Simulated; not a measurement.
**Mo4Ru: one candidate of a structure search**

Where does this trial cell of Mo4Ru go when cell and atoms are let free?

Computed with an electronic-structure code (DFT PBE, scalar-relativistic, plane waves, PAW, unless a step's input says otherwise).

### Step 1. The starting structure

The structure is cubic, space group Pm-3m (No. 221). The conventional cell has a = 4.303 Å, b = 4.303 Å, c = 4.303 Å, α = 90.00°, β = 90.00°, γ = 90.00°. Mo (site symmetry m-3m) is surrounded by 6 Mo at 2.15 Å. Mo (site symmetry 4/mmm) is surrounded by 2 Mo at 2.15 Å. Ru (site symmetry m-3m) is surrounded by 12 Mo at 3.04 Å.

As a file:

```cif
data_structure
_symmetry_space_group_name_H-M 'Pm-3m'
_symmetry_Int_Tables_number 221
_cell_length_a 4.3027
_cell_length_b 4.3027
_cell_length_c 4.3027
_cell_angle_alpha 90.000
_cell_angle_beta 90.000
_cell_angle_gamma 90.000
_cell_volume 79.66
loop_
_atom_site_label
_atom_site_type_symbol
_atom_site_symmetry_multiplicity
_atom_site_Wyckoff_symbol
_atom_site_fract_x
_atom_site_fract_y
_atom_site_fract_z
_atom_site_occupancy
Mo1 Mo 1 b 0.50000 0.50000 0.50000 1
Mo2 Mo 3 c 0.00000 0.50000 0.50000 1
Ru1 Ru 1 a 0.00000 0.00000 0.00000 1
```

A structure generator made this guess: species swapped into a database cell of Mn4N (Pm-3m, No. 221). Its size is a rough estimate.

### Step 2. A first look at the guess

The input, input.yaml:

```yaml
crystal:
  lattice:
    - [4.3027441, 0.0, 0.0]
    - [0.0, 4.3027441, 0.0]
    - [0.0, 0.0, 4.3027441]
  atoms:
    - { symbol: Mo, position: [0.5, 0.5, 0.5] }
    - { symbol: Mo, position: [0.0, 0.5, 0.5] }
    - { symbol: Mo, position: [0.5, 0.0, 0.5] }
    - { symbol: Mo, position: [0.5, 0.5, 0.0] }
    - { symbol: Ru, position: [0.0, 0.0, 0.0] }
basis:
  ecutwfc: 420
kpoints:
  mp_grid: { grid: [4, 4, 4] }
hamiltonian:
  xc: pbe
scf:
  occupations: { method: gaussian, width: 0.1 }
  lower_state_search: "off"
output:
  forces: true
  stress: true
  eigenvalues: true
```

On the command line:

```console
$ dft run input.yaml --threads 1 --pin off --max-ram 2560MiB --backend cpu --events-out ev --progress --plain --runs-dir out
```

The session goes on with these runs: rough relaxation on the coarse mesh; spin check on a coarse mesh; full relaxation.

Q: Predict the outcome of this session. Wanted: conventional cell; volume; energy over the elements; gap on the mesh; total moment.

The runs gave:

| quantity | value |
| --- | --- |
| symmetry at the end (tolerance 0.05 Å) | space group Pm-3m (No. 221) |
| conventional cell | a = 4.589 Å, b = 4.589 Å, c = 4.589 Å, α = 90.00°, β = 90.00°, γ = 90.00° |
| volume | 19.33 Å³/atom |
| energy over the elements | +1.91 eV/atom |
| gap on the mesh | none (metal) |
| total moment | 0.57 μB/cell |

The space group Pm-3m (No. 221) is kept, and the volume per atom grows by 21.3 % from the first guess. The formation energy is positive, so the separate elements lie lower. No finished test with a distortion of lower symmetry is shown, so the end may be a saddle point. Other magnetic orders were not searched.

Wall time of the runs with 5 atoms in the input, where recorded: PBE single point (2 runs), 5.6 to 22 s each; PBE cell relaxation (2 runs), 27 s to 3.4 min each. They ran on one thread of Intel Xeon at 2.5 GHz (Skylake/Cascade Lake). Each time covers all that its run computed. The hosts were shared, and the program was a development build.
